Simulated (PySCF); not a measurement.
# CrCl4: ligand-field states

Aim: compute the ligand-field states of CrCl4.

Programs: PySCF 2.14.0, with routines of our own; each step states its level. All values are computed. Atoms count from 0.

## 1. The starting structure

5 atoms, charge 0, states of the metal's open shell are computed; geometry from: model geometry, bond lengths from ionic radii.

## 2. Ligand-field states: state-averaged CASSCF

Job settings and geometry (Å):

```
{"job": {"kind": "lf", "basis": {"metal": "x2c-TZVPall", "ligand": "x2c-SVPall"}, "nevpt": true}, "charge": 0, "metal": "Cr", "open_shell": "d2"}
Cr     0.000000     0.000000     0.000000
Cl     1.235529     1.235529     1.235530
Cl    -1.235529    -1.235529     1.235530
Cl    -1.235529     1.235529    -1.235530
Cl     1.235529    -1.235529    -1.235530
```

With the program's defaults for keys left out, this is: state-averaged CASSCF of the metal d shell, SC-NEVPT2 on the averaged canonical orbitals, state-interaction spin-orbit coupling.

Launch:

```sh
$ OMP_NUM_THREADS=1 python lf_run.py task.json out
```

This one command runs all jobs of the session in turn.

Output:

```text
basis functions 120, electrons 92, active (2e, 5o)
stage 1: DIIS on the effective Fock matrix, level shift 0.30
cycle   1  E = -2892.3455823174  dE = -2.892e+03  max|g| = 4.455e-01
cycle   2  E = -2891.4690117773  dE =  8.766e-01  max|g| = 5.302e-01
cycle   3  E = -2892.5542562586  dE = -1.085e+00  max|g| = 1.371e-01
cycle   4  E = -2892.5140376503  dE =  4.022e-02  max|g| = 3.730e-01
cycle   5  E = -2892.4677506987  dE =  4.629e-02  max|g| = 4.831e-01
cycle   6  E = -2892.4099310011  dE =  5.782e-02  max|g| = 5.917e-01
cycle   7  E = -2892.4522190553  dE = -4.229e-02  max|g| = 5.148e-01
cycle   8  E = -2892.5321495657  dE = -7.993e-02  max|g| = 3.182e-01
cycle   9  E = -2892.5879205842  dE = -5.577e-02  max|g| = 1.196e-01
cycle  10  E = -2892.5952975414  dE = -7.377e-03  max|g| = 3.220e-02
cycle  11  E = -2892.5960217308  dE = -7.242e-04  max|g| = 4.061e-02
cycle  12  E = -2892.5960749138  dE = -5.318e-05  max|g| = 3.652e-02
cycle  13  E = -2892.5967987619  dE = -7.238e-04  max|g| = 1.923e-02
cycle  14  E = -2892.5968774428  dE = -7.868e-05  max|g| = 1.642e-02
cycle  15  E = -2892.5967839789  dE =  9.346e-05  max|g| = 2.038e-02
cycle  16  E = -2892.5964755760  dE =  3.084e-04  max|g| = 3.002e-02
cycle  17  E = -2892.5952713948  dE =  1.204e-03  max|g| = 5.356e-02
cycle  18  E = -2892.5903264159  dE =  4.945e-03  max|g| = 1.075e-01
cycle  19  E = -2892.5738259482  dE =  1.650e-02  max|g| = 2.106e-01
stage 2: quasi-Newton rotations from the point of smallest gradient
cycle  22  E = -2892.5970066096  dE = -1.292e-04  max|g| = 6.555e-03
cycle  23  E = -2892.5970582238  dE = -5.161e-05  max|g| = 1.670e-03
cycle  24  E = -2892.5970672683  dE = -9.044e-06  max|g| = 8.086e-04
cycle  25  E = -2892.5970683504  dE = -1.082e-06  max|g| = 2.445e-04
cycle  26  E = -2892.5970685335  dE = -1.832e-07  max|g| = 7.770e-05
cycle  27  E = -2892.5970685595  dE = -2.594e-08  max|g| = 3.629e-05
cycle  28  E = -2892.5970685638  dE = -4.336e-09  max|g| = 1.084e-05
cycle  29  E = -2892.5970685643  dE = -4.661e-10  max|g| = 6.383e-06
converged average energy = -2892.5970685643

 mult deg   label        CASSCF/cm-1   NEVPT2/cm-1
   3   1   3A2                 0.0           0.0
   1   2   1E              14014.6       12257.7
   3   3   3T2              8652.7       12339.1
   3   3   3T1             14365.0       18491.9
   1   1   1A1             23119.6       21007.0
   1   3   1T2             21385.4       23231.6
   3   3   3T1             24616.2       26031.1
   1   3   1T1             25068.4       26065.8
   1   2   1E              30662.3       33498.9
   1   3   1T2             32592.8       34766.8
   1   1   1A1             53460.8       47634.6

spin-orbit levels / cm-1
      0.00  x3  3A2 1.00
  12023.54  x2  1E 0.59 3T2 0.41
  12300.23  x1  3T2 1.00
  12323.85  x3  3T2 1.00
  12368.79  x3  3T2 1.00
  12589.67  x2  3T2 0.59 1E 0.41
  18384.94  x3  3T1 1.00
  18402.62  x2  3T1 1.00
  18621.57  x3  3T1 1.00
  18717.12  x1  3T1 0.99
  21032.82  x1  1A1 0.99
  23220.66  x1  1T2 0.99
  23220.68  x2  1T2 0.99
  25850.76  x1  3T1 1.00
  25895.78  x3  3T1 0.77 1T1 0.23
  26132.38  x1  1T1 0.77 3T1 0.23
  26132.40  x2  1T1 0.77 3T1 0.23
  26139.53  x2  3T1 1.00
  26162.15  x3  3T1 0.99
  33515.16  x1  1E 1.00
  33515.19  x1  1E 1.00
  34781.65  x2  1T2 1.00
  34781.67  x1  1T2 1.00
  47654.48  x1  1A1 1.00
```

Run time: 7.8 s. Hardware: 1 thread of Arm Neoverse V1, shared host; peak memory 0.31 GiB.

Warnings kept with the result: strongly covalent, metal-shell active space is small for this complex.

Key values:

```csv
quantity,value
spin-orbit constant ζ,200 cm⁻¹
```

Powder susceptibility:

```
T (K)  χT (cm³ K/mol)  μ(eff)
    2           0.947    2.75
    5           0.947    2.75
   10           0.948    2.75
   20           0.949    2.75
   30           0.950    2.76
   50           0.952    2.76
   75           0.954    2.76
  100           0.957    2.77
  150           0.962    2.77
  200           0.967    2.78
  250           0.972    2.79
  300           0.977    2.79
```

## 3. Ligand-field states: state-averaged CASSCF (angle to the S4 axis at 45°)

Job settings and geometry (Å):

```
{"job": {"kind": "lf", "basis": {"metal": "x2c-TZVPall", "ligand": "x2c-SVPall"}, "nevpt": true, "reuse": true}, "charge": 0, "metal": "Cr", "open_shell": "d2"}
Cr     0.000000     0.000000     0.000000
Cl     1.070000     1.070000     1.513209
Cl    -1.070000    -1.070000     1.513209
Cl    -1.070000     1.070000    -1.513209
Cl     1.070000    -1.070000    -1.513209
```

Method: state-averaged CASSCF of the metal d shell, SC-NEVPT2 on the averaged canonical orbitals, state-interaction spin-orbit coupling.

Output:

```text
basis functions 120, electrons 92, active (2e, 5o)
start from the orbitals of the previous structure
stage 1: DIIS on the effective Fock matrix, level shift 0.30
cycle   1  E = -2890.0198496566  dE = -2.890e+03  max|g| = 2.146e+00
cycle   2  E = -2892.2571257885  dE = -2.237e+00  max|g| = 6.551e-01
cycle   3  E = -2892.4396103270  dE = -1.825e-01  max|g| = 3.229e-01
cycle   4  E = -2889.4361938549  dE =  3.003e+00  max|g| = 2.377e+00
cycle   5  E = -2885.3321825349  dE =  4.104e+00  max|g| = 3.656e+00
cycle   6  E = -2882.2440752801  dE =  3.088e+00  max|g| = 3.738e+00
cycle   7  E = -2880.7593368925  dE =  1.485e+00  max|g| = 4.011e+00
cycle   8  E = -2880.6137667477  dE =  1.456e-01  max|g| = 3.995e+00
cycle   9  E = -2880.4821986093  dE =  1.316e-01  max|g| = 3.961e+00
cycle  10  E = -2880.5123315726  dE = -3.013e-02  max|g| = 3.891e+00
cycle  11  E = -2880.6631207568  dE = -1.508e-01  max|g| = 3.812e+00
cycle  12  E = -2880.8722784854  dE = -2.092e-01  max|g| = 3.728e+00
cycle  13  E = -2881.0307945929  dE = -1.585e-01  max|g| = 3.735e+00
cycle  14  E = -2886.1395161051  dE = -5.109e+00  max|g| = 3.747e+00
cycle  15  E = -2891.6394379238  dE = -5.500e+00  max|g| = 5.981e-01
stage 2: quasi-Newton rotations from the point of smallest gradient
cycle  18  E = -2892.5405900655  dE = -1.010e-01  max|g| = 1.670e-01
cycle  19  E = -2892.5708205500  dE = -3.023e-02  max|g| = 2.752e-02
cycle  20  E = -2892.5720155044  dE = -1.195e-03  max|g| = 9.761e-03
cycle  21  E = -2892.5721867200  dE = -1.712e-04  max|g| = 2.640e-03
cycle  22  E = -2892.5721951171  dE = -8.397e-06  max|g| = 3.349e-04
cycle  23  E = -2892.5721955813  dE = -4.641e-07  max|g| = 1.592e-04
cycle  24  E = -2892.5721956347  dE = -5.341e-08  max|g| = 3.830e-05
cycle  25  E = -2892.5721956398  dE = -5.103e-09  max|g| = 8.852e-06
converged average energy = -2892.5721956398

 mult deg   label        CASSCF/cm-1   NEVPT2/cm-1
   3   1   3B1                 0.0           0.0
   3   1   3B2              4128.5        6114.6
   3   1   3A2             10247.8       11406.0
   1   1   1A1             13356.2       11999.0
   1   1   1B1             14088.6       12153.5
   3   2   3E              10945.9       16004.1
   1   1   1B2             17653.6       17759.9
   1   1   1A2             18395.9       18799.2
   1   1   1A1             19421.6       19921.0
   3   2   3E              14325.1       20041.7
   1   2   1E              22742.1       25969.5
   3   2   3E              25619.6       26432.4
   1   1   1A1             28264.5       27050.7
   1   2   1E              28659.9       30507.9
   1   2   1E              30414.4       32754.8
   3   1   3A2             28874.6       33260.9
   1   1   1B1             37020.4       40259.3
   1   1   1B2             38952.2       41423.9
   1   1   1A1             55407.0       50077.1

spin-orbit levels / cm-1
      0.00  x2  3B1 1.00
      5.13  x1  3B1 1.00
   6113.76  x1  3B2 1.00
   6134.04  x2  3B2 1.00
  11254.19  x1  3A2 0.83 1A1 0.17
  11416.54  x2  3A2 1.00
  12152.37  x1  1A1 0.83 3A2 0.17
  12160.23  x1  1B1 0.99
  15911.53  x1  3E 0.99
  15924.72  x1  3E 0.99
  16017.79  x2  3E 1.00
  16097.51  x1  3E 1.00
  16110.66  x1  3E 0.99
  17764.34  x1  1B2 0.99
  18801.78  x1  1A2 0.99
  19846.48  x1  1A1 0.75 3E 0.24
  20019.81  x1  3E 1.00
  20027.60  x1  3E 0.99
  20052.75  x2  3E 1.00
  20131.52  x1  3E 0.99
  20208.72  x1  3E 0.75 1A1 0.25
  25928.27  x2  1E 0.90 3E 0.10
  26330.50  x1  3E 0.98
  26348.71  x1  3E 1.00
  26504.28  x2  3E 0.90 1E 0.10
  26547.71  x1  3E 1.00
  26549.81  x1  3E 1.00
  27081.75  x1  1A1 0.98
  30517.91  x2  1E 1.00
  32765.36  x2  1E 0.99
```

It took 5.8 s on 1 thread of Arm Neoverse V1, shared host; peak memory 0.31 GiB.

Warnings kept with the result: strongly covalent, metal-shell active space is small for this complex.

From this job:

```csv
quantity,value
spin-orbit constant ζ,199 cm⁻¹
```

Powder susceptibility:

| T (K) | χT (cm³ K/mol) | μ(eff) |
| --- | --- | --- |
| 2 | 0.683 | 2.34 |
| 20 | 0.925 | 2.72 |
| 100 | 0.945 | 2.75 |
| 300 | 0.970 | 2.79 |

## 4. Ligand-field states: state-averaged CASSCF (angle to the S4 axis at 50°)

Job settings and geometry (Å):

```
{"job": {"kind": "lf", "basis": {"metal": "x2c-TZVPall", "ligand": "x2c-SVPall"}, "nevpt": true, "reuse": true}, "charge": 0, "metal": "Cr", "open_shell": "d2"}
Cr     0.000000     0.000000     0.000000
Cl     1.159185     1.159185     1.375565
Cl    -1.159185    -1.159185     1.375565
Cl    -1.159185     1.159185    -1.375565
Cl     1.159185    -1.159185    -1.375565
```

Level: state-averaged CASSCF of the metal d shell, SC-NEVPT2 on the averaged canonical orbitals, state-interaction spin-orbit coupling.

Output:

```text
basis functions 120, electrons 92, active (2e, 5o)
start from the orbitals of the previous structure
stage 1: DIIS on the effective Fock matrix, level shift 0.30
cycle   1  E = -2891.7274616214  dE = -2.892e+03  max|g| = 1.353e+00
cycle   2  E = -2892.4963004053  dE = -7.688e-01  max|g| = 4.682e-01
cycle   3  E = -2892.5644475798  dE = -6.815e-02  max|g| = 1.464e-01
cycle   4  E = -2892.0093541411  dE =  5.551e-01  max|g| = 1.209e+00
cycle   5  E = -2890.5093999840  dE =  1.500e+00  max|g| = 2.294e+00
cycle   6  E = -2887.8777729472  dE =  2.632e+00  max|g| = 3.134e+00
cycle   7  E = -2884.8913743888  dE =  2.986e+00  max|g| = 3.547e+00
cycle   8  E = -2882.4447279860  dE =  2.447e+00  max|g| = 3.579e+00
cycle   9  E = -2880.9816909729  dE =  1.463e+00  max|g| = 3.930e+00
cycle  10  E = -2880.4676490597  dE =  5.140e-01  max|g| = 4.046e+00
cycle  11  E = -2880.2603096661  dE =  2.073e-01  max|g| = 4.100e+00
cycle  12  E = -2880.4064232079  dE = -1.461e-01  max|g| = 4.080e+00
cycle  13  E = -2881.2457482813  dE = -8.393e-01  max|g| = 3.883e+00
cycle  14  E = -2883.2469473039  dE = -2.001e+00  max|g| = 4.507e+00
cycle  15  E = -2885.8671099134  dE = -2.620e+00  max|g| = 3.851e+00
stage 2: quasi-Newton rotations from the point of smallest gradient
cycle  18  E = -2892.5815613934  dE = -1.711e-02  max|g| = 1.087e-01
cycle  19  E = -2892.5916407834  dE = -1.008e-02  max|g| = 1.911e-02
cycle  20  E = -2892.5919139130  dE = -2.731e-04  max|g| = 5.827e-03
cycle  21  E = -2892.5919656156  dE = -5.170e-05  max|g| = 1.140e-03
cycle  22  E = -2892.5919678932  dE = -2.278e-06  max|g| = 3.489e-04
cycle  23  E = -2892.5919683937  dE = -5.005e-07  max|g| = 8.472e-05
cycle  24  E = -2892.5919684224  dE = -2.867e-08  max|g| = 3.382e-05
cycle  25  E = -2892.5919684256  dE = -3.276e-09  max|g| = 8.238e-06
converged average energy = -2892.5919684256

 mult deg   label        CASSCF/cm-1   NEVPT2/cm-1
   3   1   3B1                 0.0           0.0
   3   1   3B2              6333.6        9290.9
   1   1   1A1             13811.8       12188.0
   1   1   1B1             14060.5       12205.5
   3   2   3E               9806.7       13958.1
   3   1   3A2             12788.4       15114.9
   3   2   3E              14501.5       19499.6
   1   1   1B2             19499.9       20587.6
   1   1   1A1             22279.3       21239.7
   1   1   1A2             21643.3       22316.1
   1   2   1E              22164.2       24503.3
   3   2   3E              24791.2       25611.4
   1   2   1E              26911.9       28144.7
   3   1   3A2             26010.1       29082.9
   1   1   1A1             28409.8       29810.0
   1   2   1E              31297.1       33528.2
   1   1   1B1             33709.7       36690.3
   1   1   1B2             35548.3       37828.9
   1   1   1A1             53999.4       48340.5

spin-orbit levels / cm-1
      0.00  x2  3B1 1.00
      1.71  x1  3B1 1.00
   9276.41  x1  3B2 0.99
   9302.65  x2  3B2 1.00
  12130.92  x1  1A1 0.97
  12206.37  x1  1B1 0.98
  13915.26  x1  3E 1.00
  13932.50  x1  3E 0.99
  13958.24  x2  3E 0.99
  14011.31  x1  3E 1.00
  14028.07  x1  3E 0.96
  15132.50  x2  3A2 0.99
  15159.26  x1  3A2 0.98
  19398.31  x1  3E 0.98
  19425.08  x1  3E 1.00
  19511.62  x2  3E 1.00
  19602.14  x1  3E 0.99
  19610.54  x1  3E 1.00
  20608.81  x1  1B2 0.98
  21268.38  x1  1A1 0.99
  22333.17  x1  1A2 1.00
  24481.28  x2  1E 0.97
  25515.14  x1  3E 1.00
  25522.70  x1  3E 1.00
  25651.53  x2  3E 0.97
  25728.87  x1  3E 1.00
  25737.00  x1  3E 1.00
  28142.74  x2  1E 0.98
  29097.88  x1  3A2 0.99
  29122.39  x2  3A2 0.98
```

It took 5.7 s on 1 thread of Arm Neoverse V1, shared host; peak memory 0.31 GiB.

Warnings kept with the result: strongly covalent, metal-shell active space is small for this complex.

Key values:

| quantity | value |
| --- | --- |
| spin-orbit constant ζ | 200 cm⁻¹ |

Powder susceptibility:

| T (K) | χT (cm³ K/mol) | μ(eff) |
| --- | --- | --- |
| 2 | 0.882 | 2.66 |
| 20 | 0.945 | 2.75 |
| 100 | 0.955 | 2.76 |
| 300 | 0.975 | 2.79 |

## 5. Ligand-field states: state-averaged CASSCF (angle to the S4 axis at 60°)

Job settings and geometry (Å):

```
{"job": {"kind": "lf", "basis": {"metal": "x2c-TZVPall", "ligand": "x2c-SVPall"}, "nevpt": true, "reuse": true}, "charge": 0, "metal": "Cr", "open_shell": "d2"}
Cr     0.000000     0.000000     0.000000
Cl     1.310477     1.310477     1.070000
Cl    -1.310477    -1.310477     1.070000
Cl    -1.310477     1.310477    -1.070000
Cl     1.310477    -1.310477    -1.070000
```

With the program's defaults for keys left out, this is: state-averaged CASSCF of the metal d shell, SC-NEVPT2 on the averaged canonical orbitals, state-interaction spin-orbit coupling.

Output:

```text
basis functions 120, electrons 92, active (2e, 5o)
start from the orbitals of the previous structure
stage 1: DIIS on the effective Fock matrix, level shift 0.30
cycle   1  E = -2890.1679893262  dE = -2.890e+03  max|g| = 1.968e+00
cycle   2  E = -2892.2779652430  dE = -2.110e+00  max|g| = 4.628e-01
cycle   3  E = -2892.5138600901  dE = -2.359e-01  max|g| = 1.718e-01
cycle   4  E = -2890.0112262331  dE =  2.503e+00  max|g| = 2.331e+00
cycle   5  E = -2888.5237998107  dE =  1.487e+00  max|g| = 2.875e+00
cycle   6  E = -2887.2011252827  dE =  1.323e+00  max|g| = 3.155e+00
cycle   7  E = -2885.9532850256  dE =  1.248e+00  max|g| = 3.142e+00
cycle   8  E = -2883.5302032999  dE =  2.423e+00  max|g| = 4.692e+00
cycle   9  E = -2881.7095807837  dE =  1.821e+00  max|g| = 3.748e+00
cycle  10  E = -2880.9711426500  dE =  7.384e-01  max|g| = 3.869e+00
cycle  11  E = -2880.6617422608  dE =  3.094e-01  max|g| = 3.934e+00
cycle  12  E = -2880.6680878292  dE = -6.346e-03  max|g| = 3.931e+00
cycle  13  E = -2880.5941874055  dE =  7.390e-02  max|g| = 3.936e+00
cycle  14  E = -2888.7469743051  dE = -8.153e+00  max|g| = 2.440e+00
cycle  15  E = -2891.1827666435  dE = -2.436e+00  max|g| = 9.711e-01
stage 2: quasi-Newton rotations from the point of smallest gradient
cycle  18  E = -2892.5545993867  dE = -4.074e-02  max|g| = 1.381e-01
cycle  19  E = -2892.5889899896  dE = -3.439e-02  max|g| = 6.272e-02
cycle  20  E = -2892.5916773919  dE = -2.687e-03  max|g| = 1.121e-02
cycle  21  E = -2892.5918924611  dE = -2.151e-04  max|g| = 2.910e-03
cycle  22  E = -2892.5919305719  dE = -3.811e-05  max|g| = 1.107e-03
cycle  23  E = -2892.5919328923  dE = -2.320e-06  max|g| = 4.272e-04
cycle  24  E = -2892.5919332847  dE = -3.924e-07  max|g| = 9.897e-05
cycle  25  E = -2892.5919333126  dE = -2.788e-08  max|g| = 2.943e-05
cycle  26  E = -2892.5919333155  dE = -2.929e-09  max|g| = 1.243e-05
cycle  27  E = -2892.5919333160  dE = -4.743e-10  max|g| = 3.955e-06
converged average energy = -2892.5919333160

 mult deg   label        CASSCF/cm-1   NEVPT2/cm-1
   3   1   3B1                 0.0           0.0
   3   2   3E               7194.3       10610.7
   1   2   1E              13901.5       12154.1
   3   1   3B2             11525.7       15895.0
   3   3   3T1             13708.0       17601.1
   1   1   1A1             22675.2       21133.2
   1   2   1E              20066.1       21589.2
   1   2   1E              23238.6       24125.7
   1   1   1B2             23214.5       25902.6
   3   1   3A2             25816.5       26245.6
   3   2   3E              25248.6       27719.6
   1   1   1B1             27295.2       30056.0
   1   1   1A2             29234.6       30638.4
   1   1   1B2             29860.4       31919.6
   1   1   1A1             34090.6       36035.1
   1   2   1E              34275.4       36602.8
   1   1   1A1             54451.1       48962.0

spin-orbit levels / cm-1
      0.00  x1  3B1 1.00
      1.36  x2  3B1 1.00
  10555.17  x1  3E 0.96 1E 0.03
  10602.53  x1  3E 0.99
  10618.02  x1  3E 1.00
  10619.09  x2  3E 1.00
  10625.22  x1  3E 1.00
  12145.17  x1  1E 0.99
  12209.56  x1  1E 0.96 3E 0.03
  15894.84  x2  3B2 0.99
  15896.24  x1  3B2 0.98
  17499.06  x1  3T1 1.00
  17511.56  x2  3T1 1.00
  17526.81  x1  3T1 1.00
  17534.31  x1  3T1 0.98
  17720.48  x2  3T1 1.00
  17726.48  x1  3T1 1.00
  17817.73  x1  3T1 1.00
  21150.11  x1  1A1 1.00
  21601.45  x2  1E 1.00
  24134.95  x2  1E 1.00
  25871.62  x1  1B2 0.98
  26242.93  x1  3A2 0.99
  26253.78  x2  3A2 0.99
  27661.06  x1  3E 1.00
  27679.51  x1  3E 0.99
  27750.60  x2  3E 0.99
  27803.43  x1  3E 1.00
  27845.92  x1  3E 0.98
  30074.69  x1  1B1 1.00
```

Run time: 6 s. Hardware: 1 thread of Arm Neoverse V1, shared host; peak memory 0.31 GiB.

Warnings kept with the result: strongly covalent, metal-shell active space is small for this complex.

In short:

```csv
quantity,value
spin-orbit constant ζ,200 cm⁻¹
```

Powder susceptibility:

```
T (K)  χT (cm³ K/mol)  μ(eff)
    2           0.888    2.67
   20           0.946    2.75
  100           0.955    2.76
  300           0.975    2.79
```

[end of part 1 of 2]
